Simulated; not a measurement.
**SnTe2: a single-point run**

Aim: a sound single-point run of SnTe2. The structure is shown as the input types it. The cell is built on a prototype (CdCl2 type) and needn't be the phase found in nature.

Method: density functional or hybrid calculation with the settings of its input, plane waves (as first typed).

**1. Starting point**

The structure is trigonal, space group R-3m (No. 166). The conventional cell has a = 4.177 Å, b = 4.177 Å, c = 18.873 Å, α = 90.00°, β = 90.00°, γ = 120.00°. Around Sn (site symmetry -3m) lie 6 Te at 2.97 Å. Te (site symmetry 3m) is surrounded by 3 Sn at 2.97 Å.

Structure file:

```cif
data_structure
_symmetry_space_group_name_H-M 'P 1'
_symmetry_Int_Tables_number 1
_cell_length_a 6.7373
_cell_length_b 6.7373
_cell_length_c 6.7373
_cell_angle_alpha 36.114
_cell_angle_beta 36.114
_cell_angle_gamma 36.114
_cell_volume 95.04
loop_
_atom_site_label
_atom_site_type_symbol
_atom_site_fract_x
_atom_site_fract_y
_atom_site_fract_z
_atom_site_occupancy
Sn1 Sn 0.00000 0.00000 0.00000 1
Te1 Te 0.24137 0.24137 0.24137 1
Te2 Te 0.75863 0.75863 0.75863 1
```

**2. The run**

Input file input.yaml:

```yaml
crystal:
  lattice:
    - [2.0883103927, 1.2056865674, 6.2909642825]
    - [-2.0883103927, 1.2056865674, 6.2909642825]
    - [0.0, -2.4113731348, 6.2909642825]
  atoms:
    - { symbol: Sn, position: [0.0, 0.0, 0.0] }
    - { symbol: Te, position: [0.241366439, 0.241366439, 0.241366439] }
    - { symbol: Te, position: [0.758633561, 0.758633561, 0.758633561] }
kpoints:
  mp_grid: { grid: [6, 6, 6] }
hamiltonian:
  xc: pbesol
scf:
  occupations: { method: fermi_dirac, width: 0.02 }
  n_extra_bands: 4
  max_iter: 79
output:
  forces: true
  stress: true
  eigenvalues: true
basis:
  ecutrho_ratio: 1
```

Command:

```bash
$ dft run input.yaml --threads 4 --pin off --max-ram 3686MiB --backend cpu --events-out ev --progress --plain --runs-dir out
```

**Question.** How will this run end, and is anything wrong with its input?

The run converged and reported no error, with warnings (cutoff below recommended). Its log warns: «basis.ecutrho_ratio = 1 (ecutrho = 420 eV) is below the records' recommended 1680 eV»

In the input, basis.ecutrho_ratio is 1. The grid or cutoff for the density and potential is too coarse for the wavefunction basis: a density holds Fourier components up to twice the waves' wavevector.

To check: delete basis.ecutrho_ratio (the default then holds).

Run time: the run behind this (3 atoms in its input) took 2.1 s (wall time) on 4 threads (processor not recorded). The program was a development build.
